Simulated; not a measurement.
# interstitial H in Ge: molecular dynamics

Purpose: to see whether the interstitial stays in its void or moves on. The start is relaxed first. Runs: 300 steps of 0.5 fs under a Langevin thermostat at 600 K; 300 steps of 0.75 fs under a Langevin thermostat at 840 K. The host cell (diamond) has 16 atoms; the extra atom is the last.

Program: an electronic-structure code. Level of theory: DFT LDA, plane waves, PAW, scalar-relativistic, no spin polarisation. These are calculated values, not measurements.

## 1. Starting point

The cell holds 17 atoms (Ge16H): a = 8.004 Å, b = 8.004 Å, c = 8.004 Å, α = 60.00°, β = 60.00°, γ = 60.00°.

Coordinates:

```
CELL_PARAMETERS angstrom
0.00000 5.66000 5.66000
5.66000 0.00000 5.66000
5.66000 5.66000 0.00000
ATOMIC_POSITIONS crystal
Ge 0.00000 0.00000 0.00000
Ge 0.12500 0.12500 0.12500
Ge 0.00000 0.00000 0.50000
Ge 0.12500 0.12500 0.62500
Ge 0.00000 0.50000 0.00000
Ge 0.12500 0.62500 0.12500
Ge 0.00000 0.50000 0.50000
Ge 0.12500 0.62500 0.62500
Ge 0.50000 0.00000 0.00000
Ge 0.62500 0.12500 0.12500
Ge 0.50000 0.00000 0.50000
Ge 0.62500 0.12500 0.62500
Ge 0.50000 0.50000 0.00000
Ge 0.62500 0.62500 0.12500
Ge 0.50000 0.50000 0.50000
Ge 0.62500 0.62500 0.62500
H 0.31495 0.30350 0.31991
```

## 2. Relaxing the start

The input, input.yaml:

```yaml
accuracy: low
crystal:
  lattice:
    - [0.0, 5.66, 5.66]
    - [5.66, 0.0, 5.66]
    - [5.66, 5.66, 0.0]
  atoms:
    - { symbol: Ge, position: [0.0, 0.0, 0.0] }
    - { symbol: Ge, position: [0.125, 0.125, 0.125] }
    - { symbol: Ge, position: [0.0, 0.0, 0.5] }
    - { symbol: Ge, position: [0.125, 0.125, 0.625] }
    - { symbol: Ge, position: [0.0, 0.5, 0.0] }
    - { symbol: Ge, position: [0.125, 0.625, 0.125] }
    - { symbol: Ge, position: [0.0, 0.5, 0.5] }
    - { symbol: Ge, position: [0.125, 0.625, 0.625] }
    - { symbol: Ge, position: [0.5, 0.0, 0.0] }
    - { symbol: Ge, position: [0.625, 0.125, 0.125] }
    - { symbol: Ge, position: [0.5, 0.0, 0.5] }
    - { symbol: Ge, position: [0.625, 0.125, 0.625] }
    - { symbol: Ge, position: [0.5, 0.5, 0.0] }
    - { symbol: Ge, position: [0.625, 0.625, 0.125] }
    - { symbol: Ge, position: [0.5, 0.5, 0.5] }
    - { symbol: Ge, position: [0.625, 0.625, 0.625] }
    - { symbol: H, position: [0.3149487, 0.3035024, 0.3199058] }
basis:
  ecutwfc: 420.0
kpoints:
  mp_grid: { grid: [3, 3, 3] }
hamiltonian:
  xc: lda
  pseudopotentials: { kind: paw, paw: { folder: soft_1 } }
scf:
  occupations: { method: fermi_dirac, width: 0.05 }
  lower_state_search: "off"
relax:
  f_tol: 0.08
  max_steps: 25
  adjacent_minimum: "off"
```

On the command line:

```console
dft run input.yaml --threads 4 --pin off --max-ram 10240MiB --backend cpu --events-out ev --progress --plain --runs-dir out
```

Log (excerpt; [...] marks lines left out):

```text
Warning: <dir> the record states the generating functional pbe (its physics header spells it `PBE`), which answers neither for hamiltonian.xc's functional nor for the lda family's — results may be inconsistent (PPs are generated against a specific XC)
[...]
Warning: RAYON_NUM_THREADS=4 ignored (pool sized by the plan → 4); use --threads N
[...]
Pseudopotentials: kind: paw
Pseudopotential: Ge, paw, valence charge 14, recommended cutoff 420 eV (normal), <dir>
Pseudopotential: H, paw, valence charge 1, recommended cutoff 420 eV (normal), <dir>
Functional definition: SPW92
[...]
Crystal: 17 atoms, lattice volume = 362.643 Å³
Basis set: ecut = 420 eV, 7119 PW (Γ)
Bands: 135, of which v1, the nominal top of the filled ones, is band 113 counted from 1 (112 counted from 0)
Symmetry: 1 space group operations
Space group: P1 (ITA 1), of the structure as read, at distance tolerance 7.1e-5 Å
k-points: 14 of 27 (time reversal used)
[...]
SCF iter   1: F=—  HF=-67466.301278 eV  |F-HF|=—  |Δ(HF+E_count)|=         —  Δρ=3.43e-2  dr2=3.97e0  ethr=3.10e-3  ⟨swp⟩=6.0  Hψ=6763  notcnv=0  defer=3
[...]
relax step   1: F+E_penalty+E_count = -67465.25024136 eV  Δ(F+E_penalty+E_count) = +0.000e0 eV  max|allowed force component| = 7.653e-2 eV/Å  Δτ_max = 0.0000 Å  (7 SCF iters, dr2 threshold 1.00e-4 eV, accepted)
[...]
relax step   2: F+E_penalty+E_count = -67465.25030581 eV  Δ(F+E_penalty+E_count) = -6.445e-5 eV  max|allowed force component| = 7.682e-2 eV/Å  Δτ_max = 0.0000 Å  (5 SCF iters, accepted)
[...]
SCF iter   8: F=-67465.253168 eV  HF=-67465.253168 eV  |F-HF|=1.70e-8  |Δ(HF+E_count)|=   3.60e-8  Δρ=1.95e-6  dr2=2.26e-8  ethr=4.44e-11  ⟨swp⟩=4.0  Hψ=5172  notcnv=0
[...]
```

## 3. More of the same log: start relaxed

Output, continued:

```text
relax step   3: F+E_penalty+E_count = -67465.25316755 eV  Δ(F+E_penalty+E_count) = -2.862e-3 eV  max|allowed force component| = 1.904e-2 eV/Å  Δτ_max = 0.0103 Å  (8 SCF iters, accepted)
SCF iter   1: F=—  HF=-67465.254269 eV  |F-HF|=—  |Δ(HF+E_count)|=         —  Δρ=4.23e-4  dr2=4.66e-4  ethr=5.05e-6  ⟨swp⟩=3.5  Hψ=2976  notcnv=0  defer=203
[...]
preconditioner: auto → LDOS  [metal: Δε(μ)=0.051 eV  Ē_g=22.332 eV  σ=0.050 eV  W_gap=0.25  n_scr=112 (ndim 8)  ℏωp=29.2 eV  f_vac=0.053  D(μ)=4.60/eV (n_scr^D=14)  β→1.0]
relax step   4: F+E_penalty+E_count = -67465.25410780 eV  Δ(F+E_penalty+E_count) = -9.402e-4 eV  max|allowed force component| = 2.552e-2 eV/Å  Δτ_max = 0.0310 Å  (8 SCF iters, accepted)
preconditioner: auto → LDOS  [metal: Δε(μ)=0.058 eV  Ē_g=22.333 eV  σ=0.050 eV  W_gap=0.27  n_scr=112 (ndim 8)  ℏωp=29.2 eV  f_vac=0.054  D(μ)=4.56/eV (n_scr^D=14)  β→1.0]
relax step   5: F+E_penalty+E_count = -67465.25577471 eV  Δ(F+E_penalty+E_count) = -1.667e-3 eV  max|allowed force component| = 3.737e-2 eV/Å  Δτ_max = 0.0391 Å  (8 SCF iters, accepted)
preconditioner: auto → LDOS  [metal: Δε(μ)=0.012 eV  Ē_g=22.339 eV  σ=0.050 eV  W_gap=0.06  n_scr=112 (ndim 8)  ℏωp=29.2 eV  f_vac=0.054  D(μ)=4.46/eV (n_scr^D=14)  β→1.0]
relax step   6: F+E_penalty+E_count = -67465.26655622 eV  Δ(F+E_penalty+E_count) = -1.078e-2 eV  max|allowed force component| = 8.340e-2 eV/Å  Δτ_max = 0.1258 Å  (8 SCF iters, accepted)
preconditioner: auto → LDOS  [metal: Δε(μ)=0.027 eV  Ē_g=22.339 eV  σ=0.050 eV  W_gap=0.13  n_scr=112 (ndim 8)  ℏωp=29.2 eV  f_vac=0.055  D(μ)=4.72/eV (n_scr^D=14)  β→1.0]
relax step   7: F+E_penalty+E_count = -67465.29802267 eV  Δ(F+E_penalty+E_count) = -3.147e-2 eV  max|allowed force component| = 1.998e-1 eV/Å  Δτ_max = 0.1951 Å  (7 SCF iters, dr2 threshold 6.96e-6 eV, accepted)
preconditioner: auto → LDOS  [metal: Δε(μ)=0.025 eV  Ē_g=22.341 eV  σ=0.050 eV  W_gap=0.13  n_scr=112 (ndim 8)  ℏωp=29.2 eV  f_vac=0.055  D(μ)=4.41/eV (n_scr^D=14)  β→1.0]
relax step   8: F+E_penalty+E_count = -67465.31485625 eV  Δ(F+E_penalty+E_count) = -1.683e-2 eV  max|allowed force component| = 1.260e-1 eV/Å  Δτ_max = 0.0643 Å  (5 SCF iters, dr2 threshold 3.99e-5 eV, accepted)
preconditioner: auto → LDOS  [metal: Δε(μ)=0.029 eV  Ē_g=22.346 eV  σ=0.050 eV  W_gap=0.15  n_scr=112 (ndim 8)  ℏωp=29.2 eV  f_vac=0.056  D(μ)=3.23/eV (n_scr^D=14)  β→1.0]
relax step   9: F+E_penalty+E_count = -67465.34128304 eV  Δ(F+E_penalty+E_count) = -2.643e-2 eV  max|allowed force component| = 2.610e-1 eV/Å  Δτ_max = 0.1954 Å  (7 SCF iters, accepted)
preconditioner: auto → LDOS  [metal: Δε(μ)=0.007 eV  Ē_g=22.338 eV  σ=0.050 eV  W_gap=0.04  n_scr=112 (ndim 8)  ℏωp=29.2 eV  f_vac=0.056  D(μ)=3.32/eV (n_scr^D=14)  β→1.0]
relax step  10: F+E_penalty+E_count = -67465.35291764 eV  Δ(F+E_penalty+E_count) = -1.163e-2 eV  max|allowed force component| = 2.223e-1 eV/Å  Δτ_max = 0.1965 Å  (5 SCF iters, dr2 threshold 2.71e-5 eV, accepted)
preconditioner: auto → LDOS  [metal: Δε(μ)=0.013 eV  Ē_g=22.340 eV  σ=0.050 eV  W_gap=0.07  n_scr=112 (ndim 8)  ℏωp=29.2 eV  f_vac=0.056  D(μ)=3.32/eV (n_scr^D=14)  β→1.0]
relax step  11: F+E_penalty+E_count = -67465.35781996 eV  Δ(F+E_penalty+E_count) = -4.902e-3 eV  max|allowed force component| = 5.961e-2 eV/Å  Δτ_max = 0.0292 Å  (4 SCF iters, dr2 threshold 3.59e-5 eV, accepted)
preconditioner: auto → LDOS  [metal: Δε(μ)=0.014 eV  Ē_g=22.340 eV  σ=0.050 eV  W_gap=0.07  n_scr=112 (ndim 8)  ℏωp=29.2 eV  f_vac=0.055  D(μ)=3.32/eV (n_scr^D=14)  β→1.0]
relax step  12: F+E_penalty+E_count = -67465.35782300 eV  Δ(F+E_penalty+E_count) = -3.043e-6 eV  max|allowed force component| = 5.989e-2 eV/Å  Δτ_max = 0.0000 Å  (4 SCF iters, accepted)
Free energy (F): -67465.357823 eV
Harris-Foulkes:  -67465.357823 eV  (|F-HF|=8.50e-8)
[...]
Internal energy: -67465.332076 eV  (E = F + TS)
E sigma→0 (E₀):  -67465.344950 eV
Entropy (-TS):   -0.025747 eV (-1.515 meV/atom)
Fermi energy:    8.323816 eV
--- Per-component energies (eV) ---
  E_band       = -2477.427708
  E_kinetic    = 1508.446598
  E_local      = -36050.505408  (includes V_loc(G=0)·N_el)
  E_nonlocal   = 3533.265968
  E_hartree    = 17156.831825
  E_xc         = -1153.829287
  E_vxc        = -1064.408851  (∫ρ·V_xc dr)
  E_paw        = -30948.487594  (= ΣΔE_a)
  E_vpaw       = -4717.890624  (= ΣTr[D̂ρ^β])
  E_aug_tail   = -0.000524  (compensation charges beyond the density's cutoff)
  E_ewald      = -21541.586879
  E_core_change = 30.533224  (= ΣΔE_core)
  E_smearing   = -0.025747  (= −TS)
  E_closure    = -0.000000  (closes the sum)
  Σ components = -67465.357823   (vs F -67465.357823, Δ=0.00e0)
--- Forces (eV/Å), atoms counted from 1 ---
  atom   1  Ge     0.03691475     0.02072748     0.04700314
  atom   2  Ge     0.00972203     0.03087571     0.00485701
  atom   3  Ge    -0.02899293    -0.04760993    -0.00786034
  atom   4  Ge    -0.03977259     0.01935861     0.03177746
  atom   5  Ge    -0.04049925    -0.00471285    -0.03844064
  atom   6  Ge    -0.00779953     0.02226512    -0.00762898
  atom   7  Ge     0.00271267     0.00540217     0.00293576
  atom   8  Ge     0.00695382     0.02668987     0.04990051
  atom   9  Ge    -0.00381890    -0.03936751    -0.02543393
  atom  10  Ge     0.00832806    -0.02778004    -0.01375631
  atom  11  Ge     0.03885092    -0.05389461    -0.03013313
  atom  12  Ge     0.04518914    -0.00509690     0.04927960
  atom  13  Ge     0.00015280     0.01075930    -0.00518127
  atom  14  Ge     0.05101714     0.02427237     0.00652433
  atom  15  Ge    -0.00683710     0.00707174    -0.01132302
  atom  16  Ge    -0.03435580    -0.04885562    -0.01935514
  atom  17  H     -0.03775734     0.05989281    -0.03318075
  max |Σ_I F_I| component: 1.57e-5 eV/Å
--- Relaxed structure (12 steps of the walk, 12 accepted, 0 SCFs on fresh bases) ---
  F+E_penalty+E_count = -67465.35782300 eV   max|allowed force component| = 5.989e-2 eV/Å
  atoms:
    - { symbol: Ge, position: [0.006925471607968425, -0.003254519093671513, 0.005207602433897186] }
    - { symbol: Ge, position: [0.12587346667308158, 0.13165244840387974, 0.12528945542494951] }
    - { symbol: Ge, position: [-0.0030669120361292573, 0.006777578165682682, 0.499681447566106] }
    - { symbol: Ge, position: [0.11050274935039445, 0.13255970325475536, 0.634654552348408] }
    - { symbol: Ge, position: [-0.000966451715679828, 0.5059219061943068, -0.0014215309490338002] }
    - { symbol: Ge, position: [0.12681834046347376, 0.6231857138133374, 0.1270188498537893] }
    - { symbol: Ge, position: [-0.007873024157881214, 0.508156501083034, 0.5003615724365611] }
    - { symbol: Ge, position: [0.11774315386279216, 0.6323571102104877, 0.6244567420529414] }
    - { symbol: Ge, position: [0.5003689833529545, 0.006755948019261271, -0.002875956880317887] }
    - { symbol: Ge, position: [0.6365970578062109, 0.13094681073909253, 0.11123259426302312] }
    - { symbol: Ge, position: [0.50079184587416, 0.009951466231363726, 0.49632437477549035] }
    - { symbol: Ge, position: [0.6213899961169829, 0.138351928206786, 0.6219444985109849] }
    - { symbol: Ge, position: [0.5003058672658109, 0.5064650940525781, -0.00579243559552739] }
    - { symbol: Ge, position: [0.6248328552606757, 0.632320578268698, 0.11770457809631274] }
    - { symbol: Ge, position: [0.49235060430879257, 0.5112090095022279, 0.49209229393017984] }
    - { symbol: Ge, position: [0.6171209932820615, 0.6315227284589199, 0.6196418108086373] }
    - { symbol: H, position: [0.34523370268433057, 0.1986223944892595, 0.35438535092359763] }
```

Run time: 53 s. Hardware: 4 threads of AMD EPYC 9R45 (Zen 5), shared host; peak memory 1.5 GiB.

Relaxation path:

| step | energy from step 1 (eV/cell) | largest force component (eV/Å) |
| --- | --- | --- |
| 1 | 0.0000 | 0.0765 |
| 2 | -0.0001 | 0.0768 |
| 3 | -0.0029 | 0.0190 |
| 4 | -0.0039 | 0.0255 |
| 5 | -0.0055 | 0.0374 |
| 6 | -0.0163 | 0.0834 |
| 7 | -0.0478 | 0.1998 |
| 8 | -0.0646 | 0.1260 |
| 9 | -0.0910 | 0.2610 |
| 10 | -0.1027 | 0.2223 |
| 11 | -0.1076 | 0.0596 |
| 12 | -0.1076 | 0.0599 |

Step 1 is the start. Steps 2, 12 solve the same geometry again.

Largest move: H17, 0.69 Å.

## 4. Run 1

300 steps of 0.5 fs under a Langevin thermostat at 600 K, from the relaxed start.

The input, input.yaml:

```yaml
accuracy: low
crystal:
  lattice:
    - [0.0, 5.66, 5.66]
    - [5.66, 0.0, 5.66]
    - [5.66, 5.66, 0.0]
  atoms:
    - { symbol: Ge, position: [0.00692547, -0.00325452, 0.0052076] }
    - { symbol: Ge, position: [0.12587347, 0.13165245, 0.12528946] }
    - { symbol: Ge, position: [-0.00306691, 0.00677758, 0.49968145] }
    - { symbol: Ge, position: [0.11050275, 0.1325597, 0.63465455] }
    - { symbol: Ge, position: [-0.00096645, 0.50592191, -0.00142153] }
    - { symbol: Ge, position: [0.12681834, 0.62318571, 0.12701885] }
    - { symbol: Ge, position: [-0.00787302, 0.5081565, 0.50036157] }
    - { symbol: Ge, position: [0.11774315, 0.63235711, 0.62445674] }
    - { symbol: Ge, position: [0.50036898, 0.00675595, -0.00287596] }
    - { symbol: Ge, position: [0.63659706, 0.13094681, 0.11123259] }
    - { symbol: Ge, position: [0.50079185, 0.00995147, 0.49632437] }
    - { symbol: Ge, position: [0.62139, 0.13835193, 0.6219445] }
    - { symbol: Ge, position: [0.50030587, 0.50646509, -0.00579244] }
    - { symbol: Ge, position: [0.62483286, 0.63232058, 0.11770458] }
    - { symbol: Ge, position: [0.4923506, 0.51120901, 0.49209229] }
    - { symbol: Ge, position: [0.61712099, 0.63152273, 0.61964181] }
    - { symbol: H, position: [0.3452337, 0.19862239, 0.35438535] }
basis:
  ecutwfc: 420.0
kpoints:
  mp_grid: { grid: [3, 3, 3] }
hamiltonian:
  xc: lda
  pseudopotentials: { kind: paw, paw: { folder: soft_1 } }
scf:
  occupations: { method: fermi_dirac, width: 0.05 }
  lower_state_search: "off"
md:
  timestep: 0.5
  n_steps: 300
  ensemble: nvt_langevin
  temperature: 600.0
  initial_velocities: maxwell_boltzmann
  seed: 681700
  friction: 0.005
```

On the command line:

```console
dft run input.yaml --threads 4 --pin off --max-ram 10240MiB --backend cpu --events-out ev --progress --plain --runs-dir out
```

Log (excerpt; [...] marks lines left out):

```text
Warning: md: disabling space-group detection — thermal motion breaks the input geometry's symmetry, so no spatial operation reduces the k-mesh or symmetrises the density; time reversal is kept, so that k and −k are solved as one point where they differ and the mesh holds both, and exact [...]
Warning: <dir> the record states the generating functional pbe (its physics header spells it `PBE`), which answers neither for hamiltonian.xc's functional nor for the lda family's — results may be inconsistent (PPs are generated against a specific XC)
[...]
Warning: RAYON_NUM_THREADS=4 ignored (pool sized by the plan → 4); use --threads N
[...]
[... 1 set-up line as earlier in the session ...]
[...]
md step     0: t =     0.00 fs  T =   564.7 K  F+E_penalty+E_count = -67465.35782306 eV  E_kin = 1.240896 eV  (12 SCF iters)
[...]
md step    10: t =     5.00 fs  T =   555.4 K  F+E_penalty+E_count = -67465.30010605 eV  E_kin = 1.220457 eV  (6 SCF iters)
[...]
md step    20: t =    10.00 fs  T =   511.5 K  F+E_penalty+E_count = -67465.17336081 eV  E_kin = 1.124043 eV  (6 SCF iters)
[...]
md step    30: t =    15.00 fs  T =   425.0 K  F+E_penalty+E_count = -67464.98066367 eV  E_kin = 0.933931 eV  (6 SCF iters)
[...]
md step    39: t =    19.50 fs  T =   349.6 K  F+E_penalty+E_count = -67464.80087152 eV  E_kin = 0.768188 eV  (3 SCF iters)
md step    40: t =    20.00 fs  T =   344.9 K  F+E_penalty+E_count = -67464.78237576 eV  E_kin = 0.757786 eV  (6 SCF iters)
```

(Continued in part 2 of 3.)
